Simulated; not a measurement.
Task: a rigid scan of one bond angle of AlH₄NSeSi, SMILES [SeH][SiH]1[NH][AlH]1, with the program's Python interface. Give the script and its output. Settings (for the species named): CAM-B3LYP, def2-SVP basis, multiplicity 1.

```xyz
8

Se   -2.1235    0.3713    0.9604
Si   -0.1040    0.6467    0.0244
N     1.0543   -0.3783    0.8938
Al    0.9262   -1.3068   -0.7503
H    -2.7968    1.1561   -0.2560
H     0.4360    2.0149   -0.2086
H     2.0439    0.0932    0.8477
H     0.6560   -2.6542   -1.5672
```

Script `run_bend.py`:
```python
'''Bending curve of AlH4NSeSi.'''

from dataclasses import dataclass

import dft
from ase import Atoms


@dataclass(frozen=True)
class Options:
    basis_set: str = 'def2-SVP'
    xc: str = 'CAM-B3LYP'
    force_tol: float = 0.02


opts = Options()


def main() -> None:
    atoms = Atoms(['Se', 'Si', 'N', 'Al', 'H', 'H', 'H', 'H'], positions=[
        [-2.1235, 0.3713, 0.9604],
        [-0.104, 0.6467, 0.0244],
        [1.0543, -0.3783, 0.8938],
        [0.9262, -1.3068, -0.7503],
        [-2.7968, 1.1561, -0.256],
        [0.436, 2.0149, -0.2086],
        [2.0439, 0.0932, 0.8477],
        [0.656, -2.6542, -1.5672],
    ])

    # relax first, so that the scan starts from a minimum
    first = dft.Crystal.molecule_from_ase(atoms).calculation()
    first = first.basis(gaussian=opts.basis_set).functional(opts.xc)
    first = first.accuracy('medium')
    first = first.scf(lower_state_search='standard')
    first = first.relax(force_tolerance=opts.force_tol, max_steps=80)
    atoms.positions = first.run(threads=1).report['positions_ang']

    rows = []
    for angle in [85, 95, 105, 115, 125, 140, 160]:
        bent = atoms.copy()
        bent.set_angle(1, 0, 4, angle, indices=[4])
        calc = dft.Crystal.molecule_from_ase(bent).calculation()
        calc = calc.basis(gaussian=opts.basis_set)
        calc = calc.functional(opts.xc)
        calc = calc.accuracy('medium')
        calc = calc.scf(lower_state_search='standard')
        rows.append((angle, calc.run(threads=1).report['free_energy_ev']))
    floor = min(e for _, e in rows)
    for angle, e in rows:
        print(f'angle Si1-Se0-H4 = {angle:3d} deg   {1000 * (e - floor):9.1f} meV')


if __name__ == '__main__':
    main()
```

`python run_bend.py` gives:
```text
angle Si1-Se0-H4 =  85 deg        51.4 meV
angle Si1-Se0-H4 =  95 deg         0.0 meV
angle Si1-Se0-H4 = 105 deg        50.9 meV
angle Si1-Se0-H4 = 115 deg       196.8 meV
angle Si1-Se0-H4 = 125 deg       427.4 meV
angle Si1-Se0-H4 = 140 deg       898.0 meV
angle Si1-Se0-H4 = 160 deg      1608.8 meV
```

Notes:
- The settings weren't tested for convergence.
- The scan is rigid, and the energies are electronic, in a modest basis. The zero is the lowest point of the grid, which needn't be the minimum.
- Finished in 5.5 min on 1 thread of Arm Neoverse N1, with other jobs on the host, peak memory 0.36 GiB.
